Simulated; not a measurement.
# Ba3CaF8: the cell at several levels of theory

How does the equilibrium cell of Ba3CaF8, fluorite host depend on the functional? It is relaxed with PBE, r2SCAN and PBEsol. This is a trial cell built on a prototype, not taken from a measured structure, and it needn't be the compound's ground state.

The runs shown are made with an electronic-structure code. PAW datasets, plane waves, zero pressure. Values at 0 K without nuclear motion; spin polarisation is off, and the phase may be a hypothetical one.

## Step 1: The system as given

It is orthorhombic, Cmmm (No. 65); conventional cell a = 8.423 Å, b = 11.912 Å, c = 4.212 Å, 17.61 Å³ an atom. Near Ba stand 8 F at 2.58 Å; near F stand 3 Ba at 2.58 Å and 1 Ca at 2.58 Å; near F stand 2 Ba at 2.58 Å and 2 Ca at 2.58 Å; near F stand 4 Ba at 2.58 Å.

The structure in full:

```cif
data_structure
_symmetry_space_group_name_H-M 'P 1'
_symmetry_Int_Tables_number 1
_cell_length_a 7.2947
_cell_length_b 7.2947
_cell_length_c 4.2116
_cell_angle_alpha 90.000
_cell_angle_beta 90.000
_cell_angle_gamma 109.471
_cell_volume 211.29
loop_
_atom_site_label
_atom_site_type_symbol
_atom_site_fract_x
_atom_site_fract_y
_atom_site_fract_z
_atom_site_occupancy
Ba1 Ba 0.00000 0.50000 0.00000 1
F1 F 0.37500 0.12500 0.50000 1
F2 F 0.12500 0.37500 0.50000 1
Ba2 Ba 0.50000 0.50000 0.50000 1
F3 F 0.87500 0.12500 0.00000 1
F4 F 0.62500 0.37500 0.00000 1
Ca1 Ca 0.00000 0.00000 0.50000 1
F5 F 0.37500 0.62500 0.00000 1
F6 F 0.12500 0.87500 0.00000 1
Ba3 Ba 0.50000 0.00000 0.00000 1
F7 F 0.87500 0.62500 0.50000 1
F8 F 0.62500 0.87500 0.50000 1
```

## Step 2: Relaxation with PBE

input.yaml

```yaml
crystal:
  lattice:
    - [4.21158628, -5.95608244, 0.0]
    - [4.21158628, 5.95608244, 0.0]
    - [0.0, 0.0, 4.21158628]
  atoms:
    - { symbol: Ba, position: [0.0, 0.5, 0.0] }
    - { symbol: F, position: [0.375, 0.125, 0.5] }
    - { symbol: F, position: [0.125, 0.375, 0.5] }
    - { symbol: Ba, position: [0.5, 0.5, 0.5] }
    - { symbol: F, position: [0.875, 0.125, 0.0] }
    - { symbol: F, position: [0.625, 0.375, 0.0] }
    - { symbol: Ca, position: [0.0, 0.0, 0.5] }
    - { symbol: F, position: [0.375, 0.625, 0.0] }
    - { symbol: F, position: [0.125, 0.875, 0.0] }
    - { symbol: Ba, position: [0.5, 0.0, 0.0] }
    - { symbol: F, position: [0.875, 0.625, 0.5] }
    - { symbol: F, position: [0.625, 0.875, 0.5] }
kpoints:
  mp_grid: { grid: [4, 4, 6] }
hamiltonian:
  xc: pbe
scf:
  occupations: { method: fermi_dirac, width: 0.02 }
relax:
  f_tol: 0.005
  cell: {}
```

The log of the run:

```text
Engine: dft, x86_64-unknown-linux-gnu
Pseudopotentials: kind: paw
Pseudopotential: Ba, paw, valence charge 10, recommended cutoff 420 eV (normal), Ba.paw
Pseudopotential: F, paw, valence charge 7, recommended cutoff 420 eV (normal), F.paw
Pseudopotential: Ca, paw, valence charge 10, recommended cutoff 420 eV (normal), Ca.paw
Functional definition: PBE
  parameter kappa = 0.804
  parameter beta = 0.06672455060314922
  exchange = pbe_x(kappa = kappa, mu = beta*pi^2/3)
  correlation = pbe_c(beta = beta)
Crystal: 12 atoms, lattice volume = 211.292 Å³
Basis set: ecut = 420 eV, 4183 PW (Γ), exchange–correlation on 100×100×60 points (8 copies of the dense FFT grid, shifted against one another)
Bands: 60, of which v1, the nominal top of the filled ones, is band 48 counted from 1 (47 counted from 0)
Symmetry: 8 space group operations
Space group: Cmmm (ITA 65), of the structure as read, at distance tolerance 6.0e-5 Å
k-points: 28 of 96
Non-local potential: Ba, projectors of the file, l = 0: 3, l = 1: 2, l = 2: 2, l = 3: 2
Non-local potential: F, projectors of the file, l = 0: 2, l = 1: 2, l = 2: 1
Non-local potential: Ca, projectors of the file, l = 0: 3, l = 1: 2, l = 2: 2
PAW form: soft (Blöchl's): semilocal exchange-correlation on the pseudo side does not see the compensation charge
PAW one-centre angular grid: Ba, 194 points (default); XC on 64 Gauss nodes
PAW one-centre angular grid: F, 110 points (default); XC on 64 Gauss nodes
PAW one-centre angular grid: Ca, 110 points (default); XC on 64 Gauss nodes
Initial density: superposition of atomic densities (neutral atoms: chi_scale 0, normalization atom), corrected by the library's trained network
Initial wavefunctions: pseudopotential atomic-orbital guess
Functional: x = pbe(κ = 0.804, μ = 0.2195149727645171), c = pbe(β = 0.06672455060314922)
SCF iter   1: F=—  HF=-26155.886883 eV  |F-HF|=—  |Δ(HF+E_count)|=         —  Δρ=5.69e-4  dr2=6.32e-4  ethr=1.77e-3  ⟨swp⟩=10.6  Hψ=8895  notcnv=0  defer=1
preconditioner: auto → Resta (q_TF=auto, 2.392 Å⁻¹)  ε∞=3.2  [insulator: Δε(μ)=6.760 eV  Ē_g=16.513 eV  σ=0.020 eV  W_gap=1.00  n_scr=56 (ndim 8)  ℏωp=24.8 eV  f_vac=0.122  D(μ)=0.00/eV (n_scr^D=0)  ε∞_Penn≈3.2]
SCF iter   2: F=—  HF=-26155.888466 eV  |F-HF|=—  |Δ(HF+E_count)|=   1.58e-3  Δρ=4.53e-4  dr2=3.78e-4  ethr=6.58e-7  ⟨swp⟩=3.0  Hψ=4400  notcnv=0  defer=120
SCF iter   3: F=—  HF=-26155.888881 eV  |F-HF|=—  |Δ(HF+E_count)|=   4.16e-4  Δρ=2.07e-4  dr2=8.79e-5  ethr=3.94e-7  ⟨swp⟩=2.2  Hψ=2345  notcnv=0  defer=120
SCF iter   4: F=—  HF=-26155.889513 eV  |F-HF|=—  |Δ(HF+E_count)|=   6.32e-4  Δρ=1.47e-4  dr2=3.47e-5  ethr=9.16e-8  ⟨swp⟩=2.0  Hψ=3017  notcnv=0  defer=120
SCF iter   5: F=—  HF=-26155.889507 eV  |F-HF|=—  |Δ(HF+E_count)|=   5.84e-6  Δρ=3.44e-5  dr2=2.43e-6  ethr=3.61e-8  ⟨swp⟩=2.0  Hψ=2210  notcnv=0  defer=120
SCF iter   6: F=—  HF=-26155.889508 eV  |F-HF|=—  |Δ(HF+E_count)|=   1.32e-6  Δρ=2.42e-5  dr2=7.37e-7  ethr=2.53e-9  ⟨swp⟩=2.0  Hψ=2851  notcnv=0  defer=120
SCF iter   7: F=-26155.889508 eV  HF=-26155.889508 eV  |F-HF|=1.19e-8  |Δ(HF+E_count)|=   1.21e-7  Δρ=3.89e-6  dr2=2.94e-8  ethr=1.04e-10  ⟨swp⟩=3.4  Hψ=7369  notcnv=0
SCF 1 converged in 7 iterations: F = -26155.889508 eV  dr2 = 2.94e-8
relax step   1: F+E_penalty+E_count = -26155.88950829 eV  Δ(F+E_penalty+E_count) = +0.000e0 eV  max|allowed force component| = 1.101e0 eV/Å  Δτ_max = 0.0000 Å  P = +5.380 GPa  Ω = 211.292 Å³  (7 SCF iters, dr2 threshold 1.00e-7 eV, accepted)
Crystal: 12 atoms, lattice volume = 229.757 Å³
Basis set: ecut = 420 eV, 4493 PW (Γ), exchange–correlation on 100×100×60 points (8 copies of the dense FFT grid, shifted against one another)
Initial density: handed on by an earlier stage of this run
Initial wavefunctions: those handed on with the density
iter 1 solved again at ethr=3.98e-4 eV; its pass at ethr=3.10e-3 eV (dr2=3.82e-1 eV) is discarded
SCF iter   1: F=—  HF=-26156.571222 eV  |F-HF|=—  |Δ(HF+E_count)|=         —  Δρ=1.84e-2  dr2=3.87e-1  ethr=3.98e-4  ⟨swp⟩=2.1  Hψ=8577  notcnv=0
preconditioner: auto → Resta (q_TF=auto, 2.359 Å⁻¹)  ε∞=3.1  [insulator: Δε(μ)=6.125 eV  Ē_g=16.481 eV  σ=0.020 eV  W_gap=1.00  n_scr=56 (ndim 8)  ℏωp=23.8 eV  f_vac=0.148  D(μ)=0.00/eV (n_scr^D=0)  ε∞_Penn≈3.1]
SCF iter   2: F=—  HF=-26156.466570 eV  |F-HF|=—  |Δ(HF+E_count)|=   1.05e-1  Δρ=8.84e-3  dr2=1.01e-1  ethr=3.98e-4  ⟨swp⟩=4.2  Hψ=3415  notcnv=0
SCF iter   3: F=—  HF=-26156.432116 eV  |F-HF|=—  |Δ(HF+E_count)|=   3.45e-2  Δρ=1.87e-3  dr2=6.90e-3  ethr=1.05e-4  ⟨swp⟩=3.1  Hψ=3251  notcnv=0  defer=224
SCF iter   4: F=—  HF=-26156.431687 eV  |F-HF|=—  |Δ(HF+E_count)|=   4.28e-4  Δρ=1.57e-3  dr2=3.90e-3  ethr=7.19e-6  ⟨swp⟩=2.4  Hψ=2882  notcnv=0  defer=224
SCF iter   5: F=—  HF=-26156.430676 eV  |F-HF|=—  |Δ(HF+E_count)|=   1.01e-3  Δρ=2.44e-4  dr2=9.00e-5  ethr=4.06e-6  ⟨swp⟩=2.0  Hψ=2808  notcnv=0  defer=224
SCF iter   6: F=—  HF=-26156.431490 eV  |F-HF|=—  |Δ(HF+E_count)|=   8.14e-4  Δρ=6.51e-5  dr2=5.97e-6  ethr=9.37e-8  ⟨swp⟩=2.0  Hψ=3123  notcnv=0  defer=224
SCF iter   7: F=—  HF=-26156.431493 eV  |F-HF|=—  |Δ(HF+E_count)|=   3.49e-6  Δρ=5.65e-5  dr2=4.29e-6  ethr=1.25e-9  ⟨swp⟩=5.0  Hψ=7089  notcnv=0
SCF iter   8: F=-26156.431493 eV  HF=-26156.431493 eV  |F-HF|=3.52e-8  |Δ(HF+E_count)|=   5.52e-7  Δρ=1.42e-5  dr2=3.06e-7  ethr=1.25e-9  ⟨swp⟩=3.1  Hψ=6716  notcnv=0
SCF 2 converged in 8 iterations: F = -26156.431493 eV  dr2 = 3.06e-7
relax step   2: F+E_penalty+E_count = -26156.43149260 eV  Δ(F+E_penalty+E_count) = -5.420e-1 eV  max|allowed force component| = 3.540e-1 eV/Å  Δτ_max = 0.1951 Å  P = -2.106 GPa  Ω = 229.757 Å³  energy of the carried Pulay correction = -4.840e-2 eV  (8 SCF iters, dr2 threshold 1.20e-6 eV, accepted)
Crystal: 12 atoms, lattice volume = 224.038 Å³
Basis set: ecut = 420 eV, 4357 PW (Γ), exchange–correlation on 100×100×60 points (8 copies of the dense FFT grid, shifted against one another)
iter 1 solved again at ethr=2.14e-5 eV; its pass at ethr=3.10e-3 eV (dr2=2.05e-2 eV) is discarded
SCF iter   1: F=—  HF=-26156.522604 eV  |F-HF|=—  |Δ(HF+E_count)|=         —  Δρ=3.85e-3  dr2=2.13e-2  ethr=2.14e-5  ⟨swp⟩=3.3  Hψ=7763  notcnv=0
preconditioner: auto → Resta (q_TF=auto, 2.369 Å⁻¹)  ε∞=3.1  [insulator: Δε(μ)=6.093 eV  Ē_g=16.552 eV  σ=0.020 eV  W_gap=1.00  n_scr=56 (ndim 8)  ℏωp=24.1 eV  f_vac=0.128  D(μ)=0.00/eV (n_scr^D=0)  ε∞_Penn≈3.1]
SCF iter   2: F=—  HF=-26156.517217 eV  |F-HF|=—  |Δ(HF+E_count)|=   5.39e-3  Δρ=1.92e-3  dr2=4.21e-3  ethr=2.14e-5  ⟨swp⟩=3.1  Hψ=3419  notcnv=0
SCF iter   3: F=—  HF=-26156.516344 eV  |F-HF|=—  |Δ(HF+E_count)|=   8.74e-4  Δρ=6.93e-4  dr2=9.69e-4  ethr=4.39e-6  ⟨swp⟩=2.0  Hψ=3261  notcnv=0  defer=56
SCF iter   4: F=—  HF=-26156.516922 eV  |F-HF|=—  |Δ(HF+E_count)|=   5.78e-4  Δρ=2.12e-4  dr2=1.06e-4  ethr=1.01e-6  ⟨swp⟩=2.0  Hψ=2730  notcnv=0  defer=56
SCF iter   5: F=—  HF=-26156.516998 eV  |F-HF|=—  |Δ(HF+E_count)|=   7.61e-5  Δρ=4.97e-5  dr2=5.18e-6  ethr=1.10e-7  ⟨swp⟩=2.0  Hψ=2629  notcnv=0  defer=56
SCF iter   6: F=—  HF=-26156.517007 eV  |F-HF|=—  |Δ(HF+E_count)|=   8.73e-6  Δρ=5.71e-5  dr2=4.35e-6  ethr=1.25e-9  ⟨swp⟩=5.0  Hψ=7146  notcnv=0
SCF iter   7: F=-26156.517007 eV  HF=-26156.517007 eV  |F-HF|=2.01e-7  |Δ(HF+E_count)|=   2.53e-7  Δρ=6.56e-6  dr2=8.21e-8  ethr=1.25e-9  ⟨swp⟩=3.0  Hψ=6566  notcnv=0
SCF 3 converged in 7 iterations: F = -26156.517007 eV  dr2 = 8.21e-8
relax step   3: F+E_penalty+E_count = -26156.51700701 eV  Δ(F+E_penalty+E_count) = -8.551e-2 eV  max|allowed force component| = 4.819e-2 eV/Å  Δτ_max = 0.0461 Å  P = -0.402 GPa  Ω = 224.038 Å³  energy of the carried Pulay correction = -3.385e-2 eV  (7 SCF iters, dr2 threshold 1.20e-6 eV, accepted)
[... 10 lines left out ...]
relax step   4: F+E_penalty+E_count = -26156.52529471 eV  Δ(F+E_penalty+E_count) = -8.288e-3 eV  max|allowed force component| = 1.959e-2 eV/Å  Δτ_max = 0.0131 Å  P = +0.015 GPa  Ω = 222.717 Å³  energy of the carried Pulay correction = -3.043e-2 eV  (5 SCF iters, dr2 threshold 9.28e-7 eV, accepted)
[... 10 lines left out ...]
relax step   5: F+E_penalty+E_count = -26156.52543738 eV  Δ(F+E_penalty+E_count) = -1.427e-4 eV  max|allowed force component| = 2.005e-3 eV/Å  Δτ_max = 0.0053 Å  P = -0.001 GPa  Ω = 222.771 Å³  energy of the carried Pulay correction = -3.057e-2 eV  (6 SCF iters, dr2 threshold 2.40e-8 eV, accepted)
[... 11 lines left out ...]
relax step   6: F+E_penalty+E_count = -26156.56980976 eV  Δ(F+E_penalty+E_count) = -4.437e-2 eV  max|allowed force component| = 1.762e-3 eV/Å  Δτ_max = 0.0000 Å  P = +0.397 GPa  Ω = 222.771 Å³  stress off target by 4.32e-1 GPa  SCF on the basis re-selected at this cell (its energy is not comparable with the rows above)  (7 SCF iters)
[... 12 lines left out ...]
relax step   7: F+E_penalty+E_count = -26156.56814880 eV  Δ(F+E_penalty+E_count) = +1.661e-3 eV  max|allowed force component| = 6.719e-3 eV/Å  Δτ_max = 0.0022 Å  P = +0.037 GPa  Ω = 224.099 Å³  energy of the carried Pulay correction = -3.524e-3 eV  (6 SCF iters, dr2 threshold 4.68e-7 eV, accepted)
[... 11 lines left out ...]
relax step   8: F+E_penalty+E_count = -26156.56785228 eV  Δ(F+E_penalty+E_count) = +2.965e-4 eV  max|allowed force component| = 5.071e-4 eV/Å  Δτ_max = 0.0010 Å  P = +0.002 GPa  Ω = 224.217 Å³  energy of the carried Pulay correction = -3.848e-3 eV  (7 SCF iters, dr2 threshold 2.82e-9 eV, accepted)
iter 1 solved again at ethr=1.52e-7 eV; its pass at ethr=3.10e-3 eV (dr2=1.46e-4 eV) is discarded
SCF iter   1: F=—  HF=-26156.571043 eV  |F-HF|=—  |Δ(HF+E_count)|=         —  Δρ=6.55e-5  dr2=1.56e-6  ethr=1.52e-7  ⟨swp⟩=3.0  Hψ=14060  notcnv=0
preconditioner: auto → Resta (q_TF=auto, 2.369 Å⁻¹)  ε∞=3.1  [insulator: Δε(μ)=6.186 eV  Ē_g=16.583 eV  σ=0.020 eV  W_gap=1.00  n_scr=56 (ndim 8)  ℏωp=24.0 eV  f_vac=0.133  D(μ)=0.00/eV (n_scr^D=0)  ε∞_Penn≈3.1]
SCF iter   2: F=—  HF=-26156.571782 eV  |F-HF|=—  |Δ(HF+E_count)|=   7.40e-4  Δρ=2.97e-5  dr2=6.05e-7  ethr=1.62e-9  ⟨swp⟩=2.0  Hψ=3024  notcnv=0
SCF iter   3: F=—  HF=-26156.571788 eV  |F-HF|=—  |Δ(HF+E_count)|=   5.88e-6  Δρ=1.52e-5  dr2=6.98e-8  ethr=6.30e-10  ⟨swp⟩=2.0  Hψ=2248  notcnv=0
SCF iter   4: F=—  HF=-26156.571790 eV  |F-HF|=—  |Δ(HF+E_count)|=   1.79e-6  Δρ=6.78e-6  dr2=1.72e-8  ethr=7.27e-11  ⟨swp⟩=2.1  Hψ=2742  notcnv=0
SCF iter   5: F=—  HF=-26156.571790 eV  |F-HF|=—  |Δ(HF+E_count)|=   3.60e-7  Δρ=1.61e-6  dr2=1.31e-9  ethr=1.79e-11  ⟨swp⟩=2.0  Hψ=2891  notcnv=0
SCF iter   6: F=—  HF=-26156.571790 eV  |F-HF|=—  |Δ(HF+E_count)|=   1.55e-8  Δρ=7.19e-7  dr2=4.61e-10  ethr=1.36e-12  ⟨swp⟩=2.2  Hψ=2981  notcnv=0
SCF iter   7: F=-26156.571790 eV  HF=-26156.571790 eV  |F-HF|=1.09e-11  |Δ(HF+E_count)|=  7.71e-10  Δρ=1.27e-7  dr2=1.54e-11  ethr=1.00e-12  ⟨swp⟩=3.4  Hψ=6749  notcnv=0
SCF 9 converged in 7 iterations: F = -26156.571790 eV  dr2 = 1.54e-11
relax step   9: F+E_penalty+E_count = -26156.57179040 eV  Δ(F+E_penalty+E_count) = -3.938e-3 eV  max|allowed force component| = 5.319e-4 eV/Å  Δτ_max = 0.0000 Å  P = +0.017 GPa  Ω = 224.217 Å³  stress off target by 2.49e-2 GPa  SCF on the basis re-selected at this cell (its energy is not comparable with the rows above)  (7 SCF iters)
basis re-selected at this cell: Δ(F+E_penalty+E_count) = -3.938e-3 eV, ΔP = +0.015 GPa vs the last step (what re-selecting the basis moved, of the pressure what is left beyond the Pulay correction that the steps carried, after the strain that the cell walked since its last selection, with what the two solves' SCF thresholds leave and, on support functions, any second-order correction that the steps lacked; it is no measure of the basis error at this ecutwfc). This SCF's stress stands 2.49e-2 GPa from its target on what of the cell is left free (relax.cell.stress_tol is 5.00e-2 GPa) and its largest allowed force component is 5.32e-4 eV/Å (relax.f_tol is 5.00e-3 eV/Å): within both
SCF converged after 7 iterations
Free energy (F): -26156.571790 eV
Harris-Foulkes:  -26156.571790 eV  (|F-HF|=1.09e-11)
Internal energy: -26156.571790 eV  (E = F + TS)
E sigma→0 (E₀):  -26156.571790 eV
Fermi energy:    6.553440 eV
--- Per-component energies (eV) ---
  E_band       = -511.708009
  E_kinetic    = 2441.580132
  E_local      = -6620.818077  (includes V_loc(G=0)·N_el)
  E_nonlocal   = 820.265088
  E_hartree    = 2476.592756
  E_xc         = -1288.444070
  E_vxc        = -1406.937862  (∫ρ·V_xc dr)
  E_paw        = -18138.818601  (= ΣΔE_a)
  E_vpaw       = -698.999382  (= ΣTr[D̂ρ^β])
  E_aug_tail   = 0.016538  (compensation charges beyond the density's cutoff)
  E_ewald      = -5846.945556
  E_smearing   = -0.000000  (= −TS)
  E_closure    = -0.000000  (closes the sum)
  Σ components = -26156.571790   (vs F -26156.571790, Δ=0.00e0)
--- Forces (eV/Å), atoms counted from 1 ---
  atom   1  Ba    -0.00000000    -0.00000000     0.00000000
  atom   2  F      0.00004638     0.00029700     0.00000000
  atom   3  F      0.00004638    -0.00029700     0.00000000
  atom   4  Ba    -0.00000000     0.00000000     0.00000000
  atom   5  F      0.00000000    -0.00053193     0.00000000
  atom   6  F     -0.00000000    -0.00042369     0.00000000
  atom   7  Ca    -0.00000000    -0.00000000     0.00000000
  atom   8  F      0.00000000     0.00042369     0.00000000
  atom   9  F     -0.00000000     0.00053193     0.00000000
  atom  10  Ba    -0.00000000     0.00000000     0.00000000
  atom  11  F     -0.00004638     0.00029700     0.00000000
  atom  12  F     -0.00004638    -0.00029700     0.00000000
  max |Σ_I F_I| component: 4.34e-19 eV/Å
--- Stress (GPa, compression-positive) ---
        0.006651       0.000000      -0.000000
        0.000000       0.019649      -0.000000
       -0.000000      -0.000000       0.024950
  P = ⅓ Tr σ = 0.0171 GPa (0.171 kbar)
--- Band table (eV; the first three rows and the last of 28) ---
  k-point 0: bands = ["-33.5203", "-20.1353", "-19.8232", "-19.8002", "-16.7335", "-16.5208", "-16.3833", "-16.2765", "-16.0638", "-16.0332", "-15.6645", "-15.6220", "-14.4711", "-14.3099", "-14.2930", "-5.3683", "-5.3578", "-5.1385", "-5.0919", "-5.0209", "-5.0020", "-4.9693", "-4.8793", "-4.7267", "1.1285", "1.2419", "1.3041", "1.3654", "1.8723", "1.9105", "1.9257", "1.9305", "2.1072", "2.2117", "2.3339", "2.3405", "2.3443", "2.3554", "2.3847", "2.4270", "2.6537", "2.7987", "2.8765", "2.9118", "2.9612", "3.0917", "3.2199", "3.4291", "9.6269", "10.4448", "11.7165", "11.8389", "11.9411", "11.9690", "12.0614", "12.1122", "12.1611", "12.2435", "12.3894", "12.4235"]
  k-point 1: bands = ["-33.5198", "-20.0989", "-19.8170", "-19.7806", "-16.7236", "-16.5613", "-16.3781", "-16.2577", "-16.1018", "-16.0685", "-15.7343", "-15.6218", "-14.3947", "-14.3196", "-14.3089", "-5.3458", "-5.3297", "-5.2149", "-5.0820", "-5.0654", "-5.0125", "-4.9989", "-4.9055", "-4.7855", "1.2351", "1.3562", "1.4200", "1.4659", "1.8499", "1.9184", "1.9462", "2.0031", "2.1165", "2.2421", "2.2520", "2.2898", "2.3122", "2.3552", "2.3906", "2.4451", "2.6340", "2.6431", "2.8683", "3.0027", "3.0576", "3.0688", "3.1782", "3.4269", "10.0015", "10.6226", "11.2074", "11.5262", "11.8359", "11.9386", "11.9830", "12.0413", "12.2808", "12.4173", "12.5111", "12.7029"]
  k-point 2: bands = ["-33.5187", "-20.0148", "-19.8135", "-19.7403", "-16.7039", "-16.6424", "-16.3677", "-16.2181", "-16.1794", "-16.1399", "-15.8542", "-15.6222", "-14.3741", "-14.3069", "-14.2614", "-5.3650", "-5.2865", "-5.2827", "-5.1456", "-5.0696", "-5.0566", "-5.0318", "-4.9528", "-4.8985", "1.4299", "1.4661", "1.6103", "1.8006", "1.8017", "1.9652", "1.9794", "1.9845", "2.0136", "2.1802", "2.2440", "2.2535", "2.3302", "2.3713", "2.4386", "2.5187", "2.5894", "2.6308", "2.8488", "2.9176", "3.1175", "3.1359", "3.1504", "3.4315", "10.5427", "10.6531", "11.0298", "11.2065", "11.9173", "11.9831", "12.0930", "12.3562", "12.3733", "12.3898", "12.5568", "12.8747"]
  k-point 27: bands = ["-33.5182", "-19.9605", "-19.8197", "-19.7198", "-16.8062", "-16.5698", "-16.4315", "-16.2735", "-16.1402", "-16.0951", "-15.9714", "-15.5476", "-14.4083", "-14.3167", "-14.2128", "-5.4499", "-5.4121", "-5.2699", "-5.2460", "-5.0757", "-4.9798", "-4.9702", "-4.9499", "-4.8589", "1.1674", "1.2487", "1.6915", "1.7386", "1.7893", "1.8987", "1.9440", "2.1070", "2.2461", "2.2630", "2.2759", "2.2893", "2.3796", "2.4145", "2.6564", "2.6808", "2.7235", "2.8434", "2.8481", "2.8509", "2.9437", "3.0568", "3.1747", "3.3119", "9.9883", "10.6512", "11.6512", "11.8168", "11.8252", "12.0059", "12.0306", "12.2091", "12.3418", "12.4090", "12.4835", "12.8813"]
--- Relaxed structure (7 steps of the walk, 7 accepted, 2 SCFs on fresh bases) ---
  F+E_penalty+E_count = -26156.57179040 eV   max|allowed force component| = 5.319e-4 eV/Å   (the final SCF, on the basis selected at the relaxed cell)
  cell:  # Å, volume = 224.2174 Å³
    - [4.268318936456992, -6.088701349480874, 0.0]
    - [4.268318936456992, 6.088701349480874, 0.0]
    - [0.0, 0.0, 4.31377698282854]
  atoms:
    - { symbol: Ba, position: [-2.7755575615628914e-17, 0.5, 0.0] }
    - { symbol: F, position: [0.3499143287122246, 0.11270211457186245, 0.49999999999999994] }
    - { symbol: F, position: [0.11270211457186245, 0.3499143287122246, 0.49999999999999994] }
    - { symbol: Ba, position: [0.49999999999999994, 0.49999999999999994, 0.49999999999999994] }
    - { symbol: F, position: [0.8863613600796736, 0.11363863992032625, 0.0] }
    - { symbol: F, position: [0.6249146105814594, 0.3750853894185405, 0.0] }
    - { symbol: Ca, position: [1.415512720317249e-19, -1.0722684411932065e-19, 0.49999999999999994] }
    - { symbol: F, position: [0.3750853894185405, 0.6249146105814594, 0.0] }
    - { symbol: F, position: [0.11363863992032625, 0.8863613600796736, 0.0] }
    - { symbol: Ba, position: [0.5, -2.7755575615628914e-17, 0.0] }
    - { symbol: F, position: [0.8872978854281375, 0.6500856712877754, 0.49999999999999994] }
    - { symbol: F, position: [0.6500856712877754, 0.8872978854281375, 0.49999999999999994] }
```

Run time: 14 s. Hardware: 1 × NVIDIA H100 80GB HBM3 with 2 threads of AMD EPYC 7R13 (Zen 3), shared host; peak host memory 1.3 GiB.

The steps:

```tsv
step	energy change (meV/atom)	largest force (eV/Å)	pressure (GPa)	volume (Å³/atom)
1	0.0	1.1009	5.38	17.608
2	-45.2	0.3540	-2.11	19.146
3	-52.3	0.0482	-0.40	18.670
4	-53.0	0.0196	0.01	18.560
5	-53.0	0.0020	0.00	18.564
6	-56.7	0.0018	0.40	18.564
7	-56.6	0.0067	0.04	18.675
8	-56.5	0.0005	0.00	18.685
9	-56.9	0.0005	0.02	18.685
```

Steps 6, 9 solve the same cell on a plane-wave basis chosen anew, so the energy can jump there without a move.

The table lists every geometry solved, with passes on a fresh basis, whose energies don't compare exactly with the rows above.

```
                       before   after   change
                a (Å)   8.423   8.537  +1.35 %
                b (Å)  11.912  12.177  +2.23 %
                c (Å)   4.212   4.314  +2.43 %
     volume (Å³/atom)  17.608  18.685  +6.12 %
shortest distance (Å)   2.579   2.446  -5.14 %
          space group    Cmmm    Cmmm     same
```

(Part 1 of 3 ends here.)
